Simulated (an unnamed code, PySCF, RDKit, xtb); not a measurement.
**InSiH4Cl: a search for the lowest isomer**

Task: start from the formula InSiH4Cl, draw up candidate structures, narrow them down in stages, and characterise the one that lies lowest at 298.15 K.

The funnel: GFN2-xTB relaxations, single points with a density functional, relaxations at PBE-D3(BJ)/def2-SVP, harmonic vibrations, and a last energy at a higher level. All values are calculated.

6 further runs of the same task are left out: 1 that didn't finish, 5 set aside as unsound or not needed.

## (1) Drawing up candidates

A program enumerates the bonding patterns with one Lewis structure each (two rings at most, one unusual centre or charged pair), with their diastereomers. O–O, O–halogen and N–halogen bonds and N–N–N chains are not drawn. That gives 4 candidates.

| label | SMILES | spin |
| --- | --- | --- |
| c191 | Cl[SiH2][InH2] | singlet |
| c285 | Cl[SiH+][InH3-] | singlet |
| c645 | [SiH3][InH][Cl] | singlet |
| c966 | [SiH2+][InH2-][Cl] | singlet |

Candidates are built by distance geometry, with a force field where one applies, in up to four conformers (letters a to d). 6 starts with atoms placed at random are added, to find patterns that the rules miss.

**Question.** With final energies at CCSD(T)/def2-TZVP, which structure will this search put lowest in free energy, and by what margin?

| quantity | value |
| --- | --- |
| lowest structure found | [SiH3][InH][Cl], singlet, Cs |
| next finalist | Cl[SiH2][InH2], singlet, 13.0 kcal/mol higher in G |
| share at equilibrium, among the finalists | 100.0 % |
| harmonic wavenumbers, lowest and highest (PBE-D3(BJ)/def2-SVP) | 31 and 2173 cm⁻¹ |
| rotational constants, same geometry | 0.1784, 0.05796, 0.04444 cm⁻¹ |
| dipole moment (PBE0/def2-TZVPD) | 3.31 D |
| HOMO energy (PBE0/def2-TZVPD) | -7.75 eV |
| LUMO energy (PBE0/def2-TZVPD) | -2.26 eV |
| HOMO–LUMO gap (PBE0/def2-TZVPD) | 5.49 eV |
| lowest excitation (TD-B3LYP/def2-SVPD) | 4.11 eV (f = 0.002) |
| strongest of the states computed, same level | 6.41 eV (f = 0.276) |
| lowest triplet excitation, same level, Tamm-Dancoff | 3.74 eV |
| vertical ionisation energy | 9.61 eV |
| vertical electron affinity | 0.77 eV |
| vertical triplet less singlet | +3.82 eV |

The search ends on `[SiH3][InH][Cl]`. The margin of 13.0 kcal/mol over the next finalist is beyond the usual error of the last level; it says nothing of structures that weren't ranked. r2SCAN-D4/def2-SVP, PBE-D3(BJ)/def2-SVP, HF/def2-TZVP and MP2/def2-TZVP already put its bonding pattern lowest among the structures in one piece. Spin-orbit coupling, which matters for elements this heavy, is left out. A loose complex, c631, lay -12.6 kcal/mol from the best structure in one piece at the screening level; it was neither relaxed nor ranked, and may be the true minimum. Lowest found is not proven lowest: the search is finite, and each finalist counts with one conformer. Patterns outside the rules of the enumeration were met only by chance. The lowest isomer need not be the one that is made and kept in a bottle, which depends on barriers.
